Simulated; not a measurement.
# The pair Li···H₃Sb, charge +1: a pair, distance and angle

A grid of calculations on the pair Li···H₃Sb, charge +1, to see where the energy is lowest and how it rises around there.

Computed with an electronic-structure code. Level: RKS PBE0-D4/def2-TZVPD.

### 1 Starting geometry

5 atoms, charge 1, spin multiplicity 1.

Atoms are counted from 1 here; the program's logs count them from 0.

Bond lengths: Sb2–H3 1.761 Å, Sb2–H4 1.764 Å, Sb2–H5 1.762 Å. Angles: H3–Sb2–H4 85.3°, H3–Sb2–H5 85.6°, H4–Sb2–H5 85.5°.

Coordinates:

```xyz
5
H3LiSb
Li   -0.6614   -0.0092   -1.4304
Sb    0.5031    0.0223    1.1057
H     1.1474   -0.6976   -0.3664
H     0.0441    1.3747    0.0706
H    -1.0333   -0.6903    0.6205
```

This geometry comes from a loose relaxation at PBE in a small basis, which is not shown.

### 2 The minimum at this level

Contents of input.yaml:

```yaml
crystal:
  periodic: [false, false, false]
  atoms:
    - { symbol: Li, position_ang: [-0.6614, -0.009156, -1.430363] }
    - { symbol: Sb, position_ang: [0.503139, 0.022328, 1.105734] }
    - { symbol: H, position_ang: [1.14735, -0.697596, -0.366397] }
    - { symbol: H, position_ang: [0.044088, 1.374731, 0.070634] }
    - { symbol: H, position_ang: [-1.033276, -0.690308, 0.620492] }
total_charge: 1
basis:
  gaussian: { orbitals: def2-TZVPD }
hamiltonian:
  xc: pbe0
  dispersion: d4
output:
  forces: true
relax:
  f_tol: 0.003
  max_steps: 120
```

Command:

```sh
> dft run input.yaml --threads 1 --pin off --max-ram 2560MiB --backend cpu --events-out ev --progress --plain --runs-dir out
```

The program printed, shortened:

```text
Warning: RAYON_NUM_THREADS=1 ignored (pool sized by the plan → 1); use --threads N
[...]
Functional definition: PBE0
[...]
801 factors; their error is unknown
[...]
mean field -6784.48445342 eV, -249.3252049744 hartree, gradient 9.7e-6 eV, S^2 0.000000; 0 other end points of the search recorded, 0 dependent functions left out
[...]
reference -6784.48448796 eV, -249.3252062437 hartree; 14, 14 occupied and 86, 86 virtual orbitals, 801 factors
relax step   1: F+E_penalty+E_count = -6784.53429323 eV  Δ(F+E_penalty+E_count) = +0.000e0 eV  max|allowed force component| = 6.265e-1 eV/Å  Δτ_max = 0.0000 Å  (24 SCF iters, accepted)
[...]
relax step   4: F+E_penalty+E_count = -6784.54793791 eV  Δ(F+E_penalty+E_count) = -1.539e-4 eV  max|allowed force component| = 2.428e-3 eV/Å  Δτ_max = 0.0112 Å  (30 SCF iters, accepted)
[...]
relax step   5: F+E_penalty+E_count = -6784.54794439 eV  Δ(F+E_penalty+E_count) = -6.479e-6 eV  max|allowed force component| = 1.658e-3 eV/Å  Δτ_max = 0.0034 Å  (29 SCF iters, accepted)
801 factors; their error is unknown
[...]
mean field -6784.49805993 eV, -249.3257050044 hartree, gradient 1.8e-5 eV, S^2 0.000000; 1 other end points of the search recorded, 0 dependent functions left out
[...]
reference -6784.49809417 eV, -249.3257062629 hartree; 14, 14 occupied and 86, 86 virtual orbitals, 801 factors
Total energy: -6784.54797863 eV, -249.3275394830 hartree
Atom 0 at    -0.658349    -0.026221    -1.439356 Å, force     0.000077    -0.000228    -0.000149 eV/Å
Atom 1 at     0.495928     0.020608     1.085552 Å, force    -0.000606     0.000038    -0.001658 eV/Å
Atom 2 at     1.137181    -0.689134    -0.363119 Å, force    -0.000442     0.000556     0.000715 eV/Å
Atom 3 at     0.049496     1.373557     0.093409 Å, force     0.000181    -0.001092     0.000868 eV/Å
Atom 4 at    -1.024355    -0.678811     0.623614 Å, force     0.000790     0.000726     0.000224 eV/Å
Dipole moment:    -0.702082    -0.028545    -1.535831 e Å
```

Wall time 14 s (1 thread of Arm Neoverse V2, shared host); peak memory 0.16 GiB.

The steps of the relaxation:

```
step  energy from step 1 (eV)  largest force component (eV/Å)
   1                   0.0000                          0.6265
   2                  -0.0010                          0.6383
   3                  -0.0135                          0.0281
   4                  -0.0136                          0.0024
   5                  -0.0137                          0.0017
```

Bond lengths before and after, largest changes first:

```
  bond  before (Å)  after (Å)  change (Å)
Sb2–H4       1.764      1.736      -0.028
Sb2–H5       1.762      1.736      -0.026
Sb2–H3       1.761      1.736      -0.025
```

### 3 Reference: SbH3 by itself

Contents of input.yaml:

```yaml
crystal:
  periodic: [false, false, false]
  atoms:
    - { symbol: Sb, position_ang: [0.495928, 0.020608, 1.085552] }
    - { symbol: H, position_ang: [1.137181, -0.689134, -0.363119] }
    - { symbol: H, position_ang: [0.049496, 1.373557, 0.093409] }
    - { symbol: H, position_ang: [-1.024355, -0.678811, 0.623614] }
basis:
  gaussian: { orbitals: def2-TZVPD }
hamiltonian:
  xc: pbe0
  dispersion: d4
output:
  forces: true
```

Command:

```sh
> dft run input.yaml --threads 1 --pin off --max-ram 2560MiB --backend cpu --events-out ev --progress --plain --runs-dir out
```

The program printed, shortened:

```text
Warning: RAYON_NUM_THREADS=1 ignored (pool sized by the plan → 1); use --threads N
[...]
[... 1 set-up line as earlier in the session ...]
[...]
636 factors; their error is unknown
[...]
mean field -6585.92053464 eV, -242.0281155508 hartree, gradient 3.6e-5 eV, S^2 0.000000; 0 other end points of the search recorded, 0 dependent functions left out
[...]
reference -6585.92056214 eV, -242.0281165615 hartree; 13, 13 occupied and 70, 70 virtual orbitals, 636 factors
Total energy: -6585.95499964 eV, -242.0293821160 hartree
Atom 0 at     0.495928     0.020608     1.085552 Å, force    -0.486750    -0.019512    -1.064794 eV/Å
Atom 1 at     1.137181    -0.689134    -0.363119 Å, force     0.066086     0.067976     0.397084 eV/Å
Atom 2 at     0.049496     1.373557     0.093409 Å, force     0.162705    -0.115902     0.357734 eV/Å
Atom 3 at    -1.024355    -0.678811     0.623614 Å, force     0.257959     0.067438     0.309977 eV/Å
Dipole moment:     0.051226     0.002135     0.112145 e Å
```

It took 1.2 s on 1 thread of Arm Neoverse V2, shared host; peak memory 0.12 GiB.

### 4 The part Li+ alone

Contents of input.yaml:

```yaml
crystal:
  periodic: [false, false, false]
  atoms:
    - { symbol: Li, position_ang: [-0.658349, -0.026221, -1.439356] }
total_charge: 1
basis:
  gaussian: { orbitals: def2-TZVPD }
hamiltonian:
  xc: pbe0
```

Command:

```sh
> dft run input.yaml --threads 1 --pin off --max-ram 2560MiB --backend cpu --events-out ev --progress --plain --runs-dir out
```

The program printed:

```text
Warning: RAYON_NUM_THREADS=1 ignored (pool sized by the plan → 1); use --threads N
Engine: dft, aarch64-unknown-linux-gnu
[... 1 set-up line as earlier in the session ...]
  parameter a = 0.25
  parameter kappa = 0.804
  parameter beta = 0.06672455060314922
  exchange = (1 - a)*pbe_x(kappa = kappa, mu = beta*pi^2/3) + a*exact_x
  correlation = pbe_c(beta = beta)
132 factors; their error is unknown
mean field evaluation 1: about -197.6199 eV, gradient 3.2e-1 eV
mean field evaluation 2: about -197.6199 eV, gradient 2.4e-2 eV
mean field evaluation 4: about -197.6198 eV, gradient 2.2e-3 eV
mean field evaluation 8: about -197.6198 eV, gradient 8.4e-6 eV
mean field -197.61984859 eV, -7.2623954842 hartree, gradient 8.4e-6 eV, S^2 0.000000; 0 other end points of the search recorded, 0 dependent functions left out
reference -197.61985324 eV, -7.2623956550 hartree; 1, 1 occupied and 16, 16 virtual orbitals, 132 factors
Total energy: -197.61985324 eV, -7.2623956550 hartree
```

It took 0.11 s on 1 thread of Arm Neoverse V2, shared host; peak memory 0.059 GiB.

### 5 The grid

The axes are (1) distance Sb2···Li1: 15 values from 2.332 to 3.732 Å; (2) turn of Li1 about Sb2: 15 values from −60.0 °.

Nothing else is relaxed (both partners rigid). Energies count from the ion and the molecule far apart, frozen as in the relaxed pair, each in its own basis (no counterpoise correction). Points are written as (first, second).

Below, 3 of the grid's runs; all are launched alike.

### 6 Point (3.087 Å, 42.9°)

Contents of input.yaml:

```yaml
crystal:
  periodic: [false, false, false]
  atoms:
    - { symbol: Li, position_ang: [-1.065062, -1.99791, -0.65182] }
    - { symbol: Sb, position_ang: [0.495928, 0.020608, 1.085552] }
    - { symbol: H, position_ang: [1.137181, -0.689134, -0.363119] }
    - { symbol: H, position_ang: [0.049496, 1.373557, 0.093409] }
    - { symbol: H, position_ang: [-1.024355, -0.678811, 0.623614] }
total_charge: 1
basis:
  gaussian: { orbitals: def2-TZVPD }
hamiltonian:
  xc: pbe0
  dispersion: d4
output:
  forces: true
```

Command:

```sh
> dft run input.yaml --threads 1 --pin off --max-ram 2560MiB --backend cpu --events-out ev --progress --plain --runs-dir out
```

The program printed, shortened:

```text
Warning: RAYON_NUM_THREADS=1 ignored (pool sized by the plan → 1); use --threads N
[...]
[... 1 set-up line as earlier in the session ...]
[...]
801 factors; their error is unknown
[...]
mean field -6784.33760212 eV, -249.3198082889 hartree, gradient 5.3e-5 eV, S^2 0.000000; 0 other end points of the search recorded, 0 dependent functions left out
[...]
reference -6784.33763307 eV, -249.3198094263 hartree; 14, 14 occupied and 86, 86 virtual orbitals, 801 factors
Total energy: -6784.38593905 eV, -249.3215846381 hartree
Atom 0 at    -1.065062    -1.997910    -0.651820 Å, force     0.071709     0.088630    -0.082463 eV/Å
Atom 1 at     0.495928     0.020608     1.085552 Å, force     0.144426     0.530739    -0.441191 eV/Å
Atom 2 at     1.137181    -0.689134    -0.363119 Å, force    -0.016104    -0.152586     0.131737 eV/Å
Atom 3 at     0.049496     1.373557     0.093409 Å, force     0.079453    -0.282899     0.308835 eV/Å
Atom 4 at    -1.024355    -0.678811     0.623614 Å, force    -0.279483    -0.183884     0.083081 eV/Å
Dipole moment:    -0.995193    -1.389867    -1.114125 e Å
```

It took 2.2 s on 1 thread of Arm Neoverse V2, shared host; peak memory 0.15 GiB.

That is −0.81 eV from the zero.

### 7 The run at (2.664 Å, 25.7°)

input.yaml, as its differences from that of step 6:

```diff
@@ -3,3 +3,3 @@
   atoms:
-    - { symbol: Li, position_ang: [-1.065062, -1.99791, -0.65182] }
+    - { symbol: Li, position_ang: [-0.843293, -1.109817, -0.920818] }
     - { symbol: Sb, position_ang: [0.495928, 0.020608, 1.085552] }
```

Command:

```sh
> dft run input.yaml --threads 1 --pin off --max-ram 2560MiB --backend cpu --events-out ev --progress --plain --runs-dir out
```

The program printed, shortened:

```text
Warning: RAYON_NUM_THREADS=1 ignored (pool sized by the plan → 1); use --threads N
[...]
[... 1 set-up line as earlier in the session ...]
[...]
801 factors; their error is unknown
[...]
mean field -6784.29985012 eV, -249.3184209283 hartree, gradient 4.1e-5 eV, S^2 0.000000; 0 other end points of the search recorded, 0 dependent functions left out
[...]
reference -6784.29988086 eV, -249.3184220581 hartree; 14, 14 occupied and 86, 86 virtual orbitals, 801 factors
Total energy: -6784.34941315 eV, -249.3202423359 hartree
Atom 0 at    -0.843293    -1.109817    -0.920818 Å, force    -0.085920    -0.343002    -1.155310 eV/Å
Atom 1 at     0.495928     0.020608     1.085552 Å, force     0.285025     0.642546     0.183569 eV/Å
Atom 2 at     1.137181    -0.689134    -0.363119 Å, force    -0.076457    -0.150206    -0.001647 eV/Å
Atom 3 at     0.049496     1.373557     0.093409 Å, force     0.056549    -0.220552     0.226741 eV/Å
Atom 4 at    -1.024355    -0.678811     0.623614 Å, force    -0.179197     0.071213     0.746646 eV/Å
Dipole moment:    -0.778379    -0.687926    -1.196015 e Å
```

Wall time 2.1 s (1 thread of Arm Neoverse V2, shared host); peak memory 0.15 GiB.

Energy on the map's scale: −0.77 eV.

### 8 The run at (2.760 Å, 0.0°)

input.yaml, as its differences from that of step 7:

```diff
@@ -3,3 +3,3 @@
   atoms:
-    - { symbol: Li, position_ang: [-0.843293, -1.109817, -0.920818] }
+    - { symbol: Li, position_ang: [-0.651433, -0.02594, -1.424228] }
     - { symbol: Sb, position_ang: [0.495928, 0.020608, 1.085552] }
```

Command:

```sh
> dft run input.yaml --threads 1 --pin off --max-ram 2560MiB --backend cpu --events-out ev --progress --plain --runs-dir out
```

The program printed, shortened:

```text
Warning: RAYON_NUM_THREADS=1 ignored (pool sized by the plan → 1); use --threads N
[...]
[... 1 set-up line as earlier in the session ...]
[...]
801 factors; their error is unknown
[...]
mean field -6784.49782081 eV, -249.3256962171 hartree, gradient 1.6e-5 eV, S^2 0.000000; 0 other end points of the search recorded, 0 dependent functions left out
[...]
reference -6784.49785502 eV, -249.3256974742 hartree; 14, 14 occupied and 86, 86 virtual orbitals, 801 factors
Total energy: -6784.54766933 eV, -249.3275281164 hartree
Atom 0 at    -0.651433    -0.025940    -1.424228 Å, force    -0.015429    -0.000887    -0.034097 eV/Å
Atom 1 at     0.495928     0.020608     1.085552 Å, force     0.015823     0.000715     0.034331 eV/Å
Atom 2 at     1.137181    -0.689134    -0.363119 Å, force    -0.000933     0.000654     0.000082 eV/Å
Atom 3 at     0.049496     1.373557     0.093409 Å, force    -0.000118    -0.001312     0.000218 eV/Å
Atom 4 at    -1.024355    -0.678811     0.623614 Å, force     0.000658     0.000831    -0.000534 eV/Å
Dipole moment:    -0.695170    -0.028265    -1.520712 e Å
```

Run time: 2.3 s. Hardware: 1 thread of Arm Neoverse V2, shared host; peak memory 0.15 GiB.

On the map this point reads −0.97 eV.

### 9 The map

205 points were computed, and 20 have no value (skipped by design, atoms too close, or no result). Energies in eV, from the ion and the molecule far apart, frozen as in the relaxed pair, each in its own basis (no counterpoise correction):

```
turn of Li1 about Sb2 (°) ↓, distance Sb2···Li1 (Å) →  2.332  2.367  2.424  2.494  2.575  2.664  2.760  2.863  2.972  3.087  3.206  3.331  3.461  3.594  3.732
                                                 60.0   0.28   0.15  −0.04  −0.23  −0.39  −0.52  −0.61  −0.67  −0.69  −0.69  −0.66  −0.64  −0.62  −0.58  −0.53
                                                 51.4   0.52   0.36   0.12  −0.12  −0.33  −0.50  −0.63  −0.71  −0.75  −0.75  −0.74  −0.70  −0.69  −0.65  −0.59
                                                 42.9   0.56   0.39   0.13  −0.12  −0.35  −0.53  −0.67  −0.76  −0.80  −0.81  −0.79  −0.76  −0.74  −0.70  −0.64
                                                 34.3   0.34   0.18  −0.05  −0.28  −0.48  −0.64  −0.76  −0.83  −0.86  −0.86  −0.83  −0.80  −0.78  −0.73  −0.67
                                                 25.7  −0.02  −0.15  −0.33  −0.50  −0.66  −0.77  −0.85  −0.90  −0.91  −0.89  −0.86  −0.82  −0.80  −0.74  −0.68
                                                 17.1  −0.34  −0.44  −0.57  −0.70  −0.80  −0.88  −0.93  −0.94  −0.93  −0.90  −0.86  −0.84  −0.80  −0.74  −0.67
                                                  8.6  −0.54  −0.62  −0.72  −0.81  −0.89  −0.94  −0.96  −0.96  −0.94  −0.90  −0.87  −0.84  −0.79  −0.72  −0.66
                                                  0.0  −0.60  −0.67  −0.77  −0.85  −0.92  −0.96  −0.97  −0.97  −0.94  −0.90  −0.87  −0.83  −0.78  −0.72  −0.65
                                                 −8.6  −0.51  −0.59  −0.70  −0.80  −0.88  −0.93  −0.96  −0.96  −0.94  −0.90  −0.86  −0.84  −0.79  −0.72  −0.66
                                                −17.1  −0.12  −0.23  −0.40  −0.56  −0.70  −0.81  −0.88  −0.91  −0.92  −0.90  −0.86  −0.83  −0.80  −0.75  −0.68
                                                −25.7   0.86   0.65   0.34   0.03  −0.25  −0.48  −0.65  −0.77  −0.84  −0.86  −0.85  −0.82  −0.79  −0.77  −0.70
                                                −34.3      –      –      –      –   0.57   0.12  −0.23  −0.49  −0.67  −0.77  −0.81  −0.81  −0.78  −0.76  −0.72
                                                −42.9      –      –      –      –      –   0.83   0.26  −0.16  −0.46  −0.64  −0.73  −0.77  −0.76  −0.73  −0.71
                                                −51.4      –      –      –      –      –      –   0.48  −0.01  −0.34  −0.56  −0.68  −0.73  −0.73  −0.70  −0.69
                                                −60.0      –      –      –      –      –   0.80   0.26  −0.14  −0.41  −0.58  −0.67  −0.70  −0.69  −0.67  −0.65
```

On the same grid, largest force on an atom (eV/Å):

```tsv
turn of Li1 about Sb2 (°) ↓, distance Sb2···Li1 (Å) →	2.332	2.367	2.424	2.494	2.575	2.664	2.760	2.863	2.972	3.087	3.206	3.331	3.461	3.594	3.732
60.0	4.6	4.1	3.4	2.7	1.9	1.3	1.1	1.0	0.9	0.8	0.8	0.8	0.8	0.8	0.8
51.4	5.9	5.3	4.4	3.5	2.6	1.8	1.2	0.9	0.8	0.8	0.8	0.8	0.8	0.8	0.8
42.9	6.4	5.7	4.8	3.8	2.8	2.0	1.3	0.8	0.7	0.7	0.7	0.7	0.7	0.8	0.8
34.3	5.7	5.1	4.2	3.3	2.5	1.7	1.1	0.7	0.6	0.6	0.7	0.7	0.7	0.8	0.8
25.7	4.3	3.9	3.2	2.5	1.8	1.2	0.7	0.5	0.5	0.6	0.6	0.6	0.7	0.8	0.8
17.1	3.1	2.7	2.2	1.7	1.2	0.7	0.4	0.4	0.5	0.5	0.6	0.6	0.7	0.8	0.8
8.6	2.3	2.0	1.6	1.2	0.8	0.4	0.2	0.3	0.4	0.5	0.5	0.5	0.7	0.8	0.9
0.0	2.1	2.0	1.4	1.0	0.6	0.3	0.0	0.2	0.4	0.5	0.5	0.5	0.7	0.8	0.9
−8.6	2.5	2.2	1.7	1.3	0.8	0.5	0.2	0.3	0.4	0.5	0.5	0.5	0.7	0.8	0.9
−17.1	4.1	3.6	3.0	2.3	1.7	1.1	0.6	0.4	0.5	0.6	0.6	0.6	0.7	0.8	0.9
−25.7	7.9	7.1	6.0	4.8	3.6	2.6	1.7	1.0	0.6	0.6	0.7	0.7	0.7	0.8	0.8
−34.3	–	–	–	–	6.8	5.0	3.5	2.3	1.3	0.7	0.7	0.8	0.8	0.8	0.8
−42.9	–	–	–	–	–	7.7	5.4	3.6	2.2	1.2	0.8	0.8	0.8	0.8	0.8
−51.4	–	–	–	–	–	–	6.1	4.1	2.6	1.5	0.9	0.9	0.9	0.9	0.9
−60.0	–	–	–	–	–	7.2	5.0	3.3	2.1	1.1	1.0	0.9	0.9	0.9	0.9
```

### 10 What came out

| quantity | value |
| --- | --- |
| lowest point | (2.760 Å, 0.0°), −0.97 eV |
| highest computed point (blank points may lie higher) | (2.332 Å, −25.7°), 1.83 eV above the lowest |
| largest force on an atom (eV/Å) | 0.0 at (2.760 Å, 0.0°) to 7.9 at (2.332 Å, −25.7°); 0.0 at the lowest point |
| time for the whole task | 8.2 min on 1 thread, shared host |

**Reading.** The lowest computed point is at (2.760 Å, 0.0°), −0.97 eV from the ion and the molecule far apart, frozen as in the relaxed pair, each in its own basis (no counterpoise correction). The grid is coarse, so the true minimum lies between grid points and may sit elsewhere than the lowest one. It is the only kind of minimum in the scanned range. The highest computed point, (2.332 Å, −25.7°), lies 1.83 eV above the lowest. Round the minimum the two coordinates are nearly uncoupled. Without a counterpoise correction the wells come out somewhat too deep.
